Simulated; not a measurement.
## BeO: vertical and adiabatic energies of changing the electron count, step by step

Computed with an electronic-structure code, Python API.

Notebook, run cell by cell (the value of a cell's last expression is shown):

**Cell 1**
```python
import itertools

import dft as az
from ase.data import atomic_numbers, covalent_radii
import numpy as np
```

**Cell 2**
```python
geometry_ang = [
    ("Be", (0.0, 0.0, 0.0)),
    ("O", (0.0, 0.0, 1.56)),
]
system = az.Crystal.molecule()
for symbol, xyz in geometry_ang:
    system = system.atom(symbol, xyz)
```

**Cell 3**
```python
base = system.calculation().basis(gaussian="def2-SVP").functional("r2scan")
symbols = [site.symbol for site in system.cartesian_sites]
start = np.array([site.position_ang for site in system.cartesian_sites], dtype=float)
rep = base.relax(force_tolerance=0.01, max_steps=100).run(threads=1).report
end = np.array(rep["positions_ang"])
```

**Cell 4**
```python
minimum = az.Crystal.molecule()
for symbol, place in zip(symbols, end):
    minimum = minimum.atom(symbol, place.tolist())
ion = minimum.calculation()
ion = ion.basis(gaussian="def2-SVP").functional("r2scan")
ion = ion.charge(1).spin("collinear", total=1)
vertical = ion.run(threads=1).report
settled = ion.relax(force_tolerance=0.01, max_steps=80).run(threads=1).report
print(f"vertical ionisation energy   {vertical['free_energy_ev'] - rep['free_energy_ev']:.3f} eV")
print(f"adiabatic, no zero point     {settled['free_energy_ev'] - rep['free_energy_ev']:.3f} eV")
print(f"relaxation energy of the ion {vertical['free_energy_ev'] - settled['free_energy_ev']:.3f} eV")
ionised = np.array(settled["positions_ang"])
# pairs closer than 1.2 times the sum of covalent radii, before or after
radius = [covalent_radii[atomic_numbers[s]] for s in symbols]
span = lambda where, i, j: np.linalg.norm(where[i] - where[j])
bonded = [(i, j) for i, j in itertools.combinations(range(len(symbols)), 2) if min(span(end, i, j), span(ionised, i, j)) < 1.2 * (radius[i] + radius[j])]
print("pair        before    after (A)")
for i, j in bonded:
    print(f"{symbols[i]}{i}-{symbols[j]}{j}".ljust(10), f"{span(end, i, j):8.4f} {span(ionised, i, j):8.4f}")
```
Output:
```text
vertical ionisation energy   10.102 eV
adiabatic, no zero point     9.854 eV
relaxation energy of the ion 0.247 eV
pair        before    after (A)
Be0-O1       1.3492   1.4663
```

Notes:
- The energies are electronic: no zero-point or thermal terms, and the basis set is short of its limit. The product may relax into another structure. Each relaxation finds its nearest minimum, which needn't be the lowest.
- The spin state was assumed, and another may lie lower.
- It ran for 8.8 s on 1 thread of Arm Neoverse V2 (shared host), peak memory 0.18 GiB.
